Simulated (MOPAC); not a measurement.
# PM6 run of CH4F2SSn (SMILES [CH3][Sn]([F])([F])[SH])

Aim: the vertical ionisation energy of CH4F2SSn at PM6, from 2 runs. 

Program for the calculation: MOPAC 23.2.5.

2 further runs of the same task are left out: 2 set aside as unsound or not needed.

## 1. The molecule

CH4F2SSn: 9 atoms, total charge 0, spin state singlet. SMILES: `[CH3][Sn]([F])([F])[SH]`. The shape was relaxed beforehand at PM6. This is one conformer, not always the lowest.

Bond lengths: C1–Sn2 2.097 Å, Sn2–F3 1.971 Å, Sn2–F4 1.973 Å, Sn2–S5 2.403 Å, C1–H6 1.092 Å, C1–H7 1.092 Å, C1–H8 1.090 Å, S5–H9 1.359 Å. Some angles: C1–Sn2–F3 110.2°, C1–Sn2–F4 111.1°, C1–Sn2–S5 117.6°, F3–Sn2–F4 103.9°, F3–Sn2–S5 107.5°, F4–Sn2–S5 105.5°, Sn2–C1–H6 111.0°, Sn2–C1–H7 111.1°, Sn2–C1–H8 112.1°, Sn2–S5–H9 98.7°.

## 2. Vibrational wavenumbers at PM6

Input file run.mop:

```
PM6 THERMO(298,398,100) FORCE AUX(PRECISION=6) T=10M THREADS=1
CH4F2SSn

C     -1.016312 1    -0.841425 1    -0.870858 1
Sn     0.491702 1     0.091982 1     0.247553 1
F      1.076940 1    -1.086579 1     1.715633 1
F      2.122269 1     0.349768 1    -0.832109 1
S      0.004123 1     2.243842 1     1.198914 1
H     -0.680352 1    -1.042962 1    -1.889933 1
H     -1.299426 1    -1.797832 1    -0.427027 1
H     -1.915530 1    -0.229319 1    -0.936566 1
H      1.269385 1     2.617342 1     1.524100 1
```

The run is started by

```sh
mopac run.mop
```

run.out:

```text
MOPAC v23.2.5
PM6 CALCULATION RESULTS

 *  PM6        - The PM6 Hamiltonian to be used
 *  FORCE      - FORCE CALCULATION SPECIFIED
 *  THREADS=1  - MULTI-THREADING NOT USED
 *  AUX        - OUTPUT AUXILIARY INFORMATION
 *  THERMO     - THERMODYNAMIC QUANTITIES TO BE CALCULATED
PM6 THERMO(298,398,100) FORCE AUX(PRECISION=6) T=10M THREADS=1
 CH4F2SSn

   ATOM   CHEMICAL          X               Y               Z
  NUMBER   SYMBOL      (ANGSTROMS)     (ANGSTROMS)     (ANGSTROMS)

     1       C         -1.01631200  *  -0.84142500  *  -0.87085800  *
     2      Sn          0.49170200  *   0.09198200  *   0.24755300  *
     3       F          1.07694000  *  -1.08657900  *   1.71563300  *
[... 5 lines of this table left out ...]
     9       H          1.26938500  *   2.61734200  *   1.52410000  *

          CARTESIAN COORDINATES

    NO.       ATOM           X           Y           Z

     1         C         -1.0163     -0.8414     -0.8709
     2        Sn          0.4917      0.0920      0.2476
     3         F          1.0769     -1.0866      1.7156
[... 5 lines of this table left out ...]
     9         H          1.2694      2.6173      1.5241

           Empirical Formula: C H4 Sn F2 S  =     9 atoms

      MOLECULAR POINT GROUP   :   C1

      RHF CALCULATION, NO. OF DOUBLY OCCUPIED LEVELS = 16

          HEAT OF FORMATION =    -144.566432 KCALS/MOLE

          CARTESIAN COORDINATE DERIVATIVES

   NUMBER  ATOM         X            Y            Z

     1       C      0.000032     0.006093    -0.000976
     2      Sn     -0.000363     0.000106     0.000072
     3       F      0.000163    -0.000239     0.000334
[... 5 lines of this table left out ...]
     9       H      0.003589     0.000374     0.002345

 DIPOLE           X         Y         Z       TOTAL
 POINT-CHG.    -3.068    -0.788    -0.700     3.244
 HYBRID         0.331    -0.195    -0.433     0.579
 SUM           -2.737    -0.982    -1.133     3.121

          GRADIENT NORM =   0.00989

          MOLECULAR WEIGHT =  204.79

          ROTATIONAL CONSTANTS IN CM(-1)

          A =    0.08672068   B =    0.05526102   C =    0.05382984

           PRINCIPAL MOMENTS OF INERTIA IN UNITS OF 10**(-40)*GRAM-CM**2

          A =      322.7921   B =      506.5551   C =      520.0229

          ORIENTATION OF MOLECULE IN FORCE CALCULATION

    NO.       ATOM         X         Y         Z

     1          C      -2.2521    0.0899    0.1283
     2         Sn      -0.1554    0.0899    0.1283
     3          F       0.5240    1.9407    0.1283
[... 5 lines of this table left out ...]
     9          H       2.2091   -1.1277   -1.1121

    FIRST DERIVATIVES WILL BE USED IN THE CALCULATION OF SECOND DERIVATIVES

          ESTIMATED TIME TO COMPLETE CALCULATION =        0.84 SECONDS

    FOR POINT-GROUP C1   THERE ARE   1 UNIQUE SYMMETRY FUNCTIONS.

 STEP:   1 TIME =     0.01 SECS, INTEGRAL =      0.01 TIME LEFT:    599.98
 STEP:   2 TIME =     0.01 SECS, INTEGRAL =      0.02 TIME LEFT:    599.97
 STEP:   3 TIME =     0.01 SECS, INTEGRAL =      0.02 TIME LEFT:    599.96
 STEP:   4 TIME =     0.02 SECS, INTEGRAL =      0.04 TIME LEFT:    599.95
 STEP:   5 TIME =     0.01 SECS, INTEGRAL =      0.05 TIME LEFT:    599.94
 STEP:   6 TIME =     0.02 SECS, INTEGRAL =      0.06 TIME LEFT:    599.92
 STEP:   7 TIME =     0.01 SECS, INTEGRAL =      0.07 TIME LEFT:    599.91
 STEP:   8 TIME =     0.01 SECS, INTEGRAL =      0.08 TIME LEFT:    599.91
 STEP:   9 TIME =     0.02 SECS, INTEGRAL =      0.09 TIME LEFT:    599.89
 STEP:  10 TIME =     0.01 SECS, INTEGRAL =      0.10 TIME LEFT:    599.88
 STEP:  11 TIME =     0.01 SECS, INTEGRAL =      0.11 TIME LEFT:    599.88
 STEP:  12 TIME =     0.01 SECS, INTEGRAL =      0.12 TIME LEFT:    599.87
 STEP:  13 TIME =     0.01 SECS, INTEGRAL =      0.12 TIME LEFT:    599.86
 STEP:  14 TIME =     0.01 SECS, INTEGRAL =      0.13 TIME LEFT:    599.85
 STEP:  15 TIME =     0.01 SECS, INTEGRAL =      0.14 TIME LEFT:    599.84
 STEP:  16 TIME =     0.02 SECS, INTEGRAL =      0.16 TIME LEFT:    599.83
 STEP:  17 TIME =     0.01 SECS, INTEGRAL =      0.16 TIME LEFT:    599.82
 STEP:  18 TIME =     0.01 SECS, INTEGRAL =      0.17 TIME LEFT:    599.81
 STEP:  19 TIME =     0.01 SECS, INTEGRAL =      0.18 TIME LEFT:    599.80
 STEP:  20 TIME =     0.01 SECS, INTEGRAL =      0.19 TIME LEFT:    599.80
 STEP:  21 TIME =     0.01 SECS, INTEGRAL =      0.20 TIME LEFT:    599.79
 STEP:  22 TIME =     0.01 SECS, INTEGRAL =      0.20 TIME LEFT:    599.78
 STEP:  23 TIME =     0.01 SECS, INTEGRAL =      0.21 TIME LEFT:    599.77
 STEP:  24 TIME =     0.01 SECS, INTEGRAL =      0.22 TIME LEFT:    599.77
 STEP:  25 TIME =     0.01 SECS, INTEGRAL =      0.23 TIME LEFT:    599.76
 STEP:  26 TIME =     0.02 SECS, INTEGRAL =      0.24 TIME LEFT:    599.74
 STEP:  27 TIME =     0.01 SECS, INTEGRAL =      0.25 TIME LEFT:    599.73

(To convert to Hartree/Bohr^2, multiply by (10^(-21) x N x a0^2)/(4.184 x 627.51) =  0.0642)

           FORCE MATRIX IN MILLIDYNES/ANGSTROM

                  C  1      Sn  2       F  3       F  4       S  5       H  6
 ------------------------------------------------------------------------------
     C    1   9.458006
    Sn    2   1.773107   7.919822
     F    3   0.133844   3.368149   3.496752
     F    4   0.131145   3.353663   0.107456   3.483568
[... 4 lines of this table left out ...]
     H    9   0.026586   0.239871   0.014773   0.020019   4.032161   0.004188

                  H  7       H  8       H  9
 ------------------------------------------
     H    7   4.221787
     H    8   0.435119   4.232926
     H    9   0.003400   0.006204   4.071189

          HEAT OF FORMATION =    -144.566432 KCALS/MOLE

[... 34 lines left out ...]
           MASS-WEIGHTED COORDINATE ANALYSIS (NORMAL COORDINATES)
[... 35 lines left out ...]
 TRANSITION DIPOLE   0.2484         C 1 -- Sn2         +14.7% (111.7%)      0.0%
[... 7 lines left out ...]
 TRANSITION DIPOLE   0.0137         C 1 -- H 8         +33.1% (822.0%)      0.2%
[... 7 lines left out ...]
 TRANSITION DIPOLE   0.4250         C 1 -- H 7         +22.8% (431.3%)     21.5%
[... 7 lines left out ...]
 TRANSITION DIPOLE   0.6481         Sn2 -- S 5         +18.4% ( 89.1%)      0.0%
[... 7 lines left out ...]
 TRANSITION DIPOLE   0.5917         C 1 -- H 8         +26.0% (376.4%)      0.3%
[... 7 lines left out ...]
 TRANSITION DIPOLE   1.6618         C 1 -- H 6         +18.1% (107.3%)      2.2%
[... 7 lines left out ...]
 TRANSITION DIPOLE   1.4565         C 1 -- H 6         +22.5% (212.1%)     30.4%
[... 7 lines left out ...]
 TRANSITION DIPOLE   2.2113         S 5 -- H 9         +30.3% ( 79.0%)      3.3%
[... 7 lines left out ...]
 TRANSITION DIPOLE   1.3861         C 1 -- H 6         +20.8% ( 87.7%)     11.8%
[... 5 lines left out ...]
 VIBRATION         10   10A          ATOM PAIR     ENERGY CONTRIBUTION    RADIAL
 FREQUENCY           603.89         Sn2 -- F 4         +55.6% ( 83.7%)     98.0%
 TRANSITION DIPOLE   2.9429         Sn2 -- F 3         +23.6% ( 54.5%)     83.5%
 TRAVEL (Ang.)       0.1043         C 1 -- Sn2          +7.2% ( 30.1%)     38.8%
 REDUCED MASS       10.2627         C 1 -- H 7          +4.0% ( 22.4%)      4.3%
 EFFECTIVE MASS     29.0945
 FORCE CONSTANT      2.2051

 VIBRATION         11   11A          ATOM PAIR     ENERGY CONTRIBUTION    RADIAL
 FREQUENCY           604.93         Sn2 -- F 3         +25.0% ( 75.5%)     93.7%
 TRANSITION DIPOLE   2.1603         C 1 -- Sn2         +22.4% ( 71.3%)     94.0%
 TRAVEL (Ang.)       0.1183         C 1 -- H 8         +15.4% ( 59.1%)     10.7%
 REDUCED MASS        7.9634         C 1 -- H 6         +15.2% ( 58.7%)     12.8%
 EFFECTIVE MASS     26.7146         C 1 -- H 7         +14.9% ( 58.3%)     16.0%
 FORCE CONSTANT      1.7170

 VIBRATION         12   12A          ATOM PAIR     ENERGY CONTRIBUTION    RADIAL
 FREQUENCY           699.04         S 5 -- H 9         +97.1% ( 99.2%)      0.8%
 TRANSITION DIPOLE   0.1107         Sn2 -- S 5          +1.6% ( 12.9%)     36.0%
 TRAVEL (Ang.)       0.3155         C 1 -- H 8          +0.4% (  6.2%)      0.1%
 REDUCED MASS        0.9694         Sn2 -- F 4          +0.3% (  5.4%)     66.9%
 EFFECTIVE MASS      2.1086
 FORCE CONSTANT      0.2791

 VIBRATION         13   13A          ATOM PAIR     ENERGY CONTRIBUTION    RADIAL
 FREQUENCY           849.53         C 1 -- H 6         +47.4% ( 92.7%)      9.4%
 TRANSITION DIPOLE   0.7963         C 1 -- H 7         +22.6% ( 64.0%)      5.1%
 TRAVEL (Ang.)       0.3694         C 1 -- H 8         +20.8% ( 61.4%)      4.2%
 REDUCED MASS        0.5816         C 1 -- Sn2          +9.0% ( 40.4%)      0.0%
 EFFECTIVE MASS      2.9545
 FORCE CONSTANT      0.2473

 VIBRATION         14   14A          ATOM PAIR     ENERGY CONTRIBUTION    RADIAL
 FREQUENCY           851.35         C 1 -- H 8         +40.2% ( 85.1%)      8.5%
 TRANSITION DIPOLE   0.8387         C 1 -- H 7         +37.8% ( 82.5%)      8.3%
 TRAVEL (Ang.)       0.3692         C 1 -- H 6         +13.0% ( 48.3%)      0.0%
 REDUCED MASS        0.5810         C 1 -- Sn2          +9.0% ( 40.2%)      0.0%
 EFFECTIVE MASS      2.9154
 FORCE CONSTANT      0.2481

 VIBRATION         15   15A          ATOM PAIR     ENERGY CONTRIBUTION    RADIAL
 FREQUENCY          1225.10         C 1 -- H 6         +52.9% ( 64.1%)      0.3%
 TRANSITION DIPOLE   0.7814         C 1 -- H 7         +30.5% ( 48.6%)      5.3%
 TRAVEL (Ang.)       0.3499         C 1 -- H 8         +11.2% ( 29.5%)     28.7%
 REDUCED MASS        0.4495         C 1 -- Sn2          +5.4% ( 20.4%)      0.2%
 EFFECTIVE MASS      1.6344
 FORCE CONSTANT      0.3974

 VIBRATION         16   16A          ATOM PAIR     ENERGY CONTRIBUTION    RADIAL
 FREQUENCY          1225.48         C 1 -- H 8         +50.2% ( 62.3%)      0.4%
 TRANSITION DIPOLE   0.7516         C 1 -- H 7         +33.4% ( 50.8%)      3.5%
 TRAVEL (Ang.)       0.3551         C 1 -- H 6         +11.1% ( 29.3%)     36.2%
 REDUCED MASS        0.4365         C 1 -- Sn2          +5.3% ( 20.3%)      0.0%
 EFFECTIVE MASS      1.6257
 FORCE CONSTANT      0.3862

 VIBRATION         17   17A          ATOM PAIR     ENERGY CONTRIBUTION    RADIAL
 FREQUENCY          1261.91         C 1 -- H 8         +32.1% ( 53.2%)      2.0%
 TRANSITION DIPOLE   1.1204         C 1 -- H 7         +31.4% ( 52.6%)      1.3%
 TRAVEL (Ang.)       0.3480         C 1 -- H 6         +31.1% ( 52.3%)      1.3%
 REDUCED MASS        0.4412         C 1 -- Sn2          +5.5% ( 22.0%)     99.7%
 EFFECTIVE MASS      1.9120
 FORCE CONSTANT      0.4140

 VIBRATION         18   18A          ATOM PAIR     ENERGY CONTRIBUTION    RADIAL
 FREQUENCY          2655.40         S 5 -- H 9         +99.9% (100.0%)    100.0%
 TRANSITION DIPOLE   1.1159
 TRAVEL (Ang.)       0.1613
 REDUCED MASS        0.9764
 EFFECTIVE MASS      1.3094
 FORCE CONSTANT      4.0564

 VIBRATION         19   19A          ATOM PAIR     ENERGY CONTRIBUTION    RADIAL
 FREQUENCY          2698.89         C 1 -- H 6         +51.0% ( 73.7%)     97.7%
 TRANSITION DIPOLE   0.9142         C 1 -- H 7         +47.2% ( 70.8%)     97.1%
 TRAVEL (Ang.)       0.2222         C 1 -- H 8          +0.9% (  9.9%)      2.2%
 REDUCED MASS        0.5060         C 1 -- Sn2          +0.9% (  9.8%)      0.0%
 EFFECTIVE MASS      1.4804
 FORCE CONSTANT      2.1715

 VIBRATION         20   20A          ATOM PAIR     ENERGY CONTRIBUTION    RADIAL
 FREQUENCY          2702.47         C 1 -- H 8         +63.5% ( 82.2%)     99.2%
 TRANSITION DIPOLE   0.8969         C 1 -- H 7         +19.8% ( 45.9%)     87.3%
 TRAVEL (Ang.)       0.2253         C 1 -- H 6         +15.8% ( 40.9%)     83.4%
 REDUCED MASS        0.4914         C 1 -- Sn2          +0.9% (  9.8%)      0.0%
 EFFECTIVE MASS      1.4831
 FORCE CONSTANT      2.1146

 VIBRATION         21   21A          ATOM PAIR     ENERGY CONTRIBUTION    RADIAL
 FREQUENCY          2795.77         C 1 -- H 8         +35.1% ( 56.9%)     96.4%
 TRANSITION DIPOLE   0.9105         C 1 -- H 6         +32.4% ( 54.7%)     95.8%
 TRAVEL (Ang.)       0.2714         C 1 -- H 7         +32.2% ( 54.5%)     95.8%
 REDUCED MASS        0.3275         C 1 -- Sn2          +0.2% (  4.2%)     99.9%
 EFFECTIVE MASS      1.1284
 FORCE CONSTANT      1.5083

      SYMMETRY NUMBER FOR POINT-GROUP C1  =  1

          SYSTEM IS A GROUND STATE

 CH4F2SSn

          MOLECULE IS NOT LINEAR

          THERE ARE 21 GENUINE VIBRATIONS IN THIS SYSTEM
          THIS THERMODYNAMICS CALCULATION IS LIMITED TO
          MOLECULES WHICH HAVE NO INTERNAL ROTATIONS

                    CALCULATED THERMODYNAMIC PROPERTIES
                                          *
   TEMP. (K)   PARTITION FUNCTION   H.O.F.    ENTHALPY  HEAT CAPACITY ENTROPY
                                   KCAL/MOL   CAL/MOLE    CAL/K/MOL  CAL/K/MOL

 298.00  VIB.     0.1013D+04                  3805.1964    20.6288    26.5214
         ROT.     0.3289D+06                   888.2803     2.9808    28.2256
         INT.     0.3331D+09                  4693.4767    23.6097    54.7469
[... 13 lines of this table left out ...]
         TOT.                     -141.532    9208.7141    31.9597   105.3572

   *: NOTE: HEATS OF FORMATION ARE RELATIVE TO THE
            ELEMENTS IN THEIR STANDARD STATE AT 298K
              (=  Standard Enthalpy of Formation).

            Hvib:  Zero-point energy is not included.
                   frequencies of less than zero cm-1 are not included.
            Hrot = (3/2)RT
            Htra = (3/2)RT + pV = (5/2)RT

            Heat capacity is Cp, not Cv

           FORCE CONSTANT IN CARTESIAN COORDINATES (Millidynes/A)

    ATOM   CHEMICAL       X               Y               Z
   NUMBER   SYMBOL  FORCE CONSTANT  FORCE CONSTANT  FORCE CONSTANT

      1       C        4.471384        5.894231        5.892827
      2      Sn        4.695107        4.630225        4.378136
      3       F        0.531190        3.082618        0.118609
[... 5 lines of this table left out ...]
      9       H        3.498545        0.076672        0.768111

 *                    *
 * JOB ENDED NORMALLY *
 *                    *

 TOTAL JOB TIME:             0.32 SECONDS

 == MOPAC DONE ==
```

It took 0.34 s on 1 thread of Arm Neoverse N1, shared host.

(Continued in part 2 of 2.)
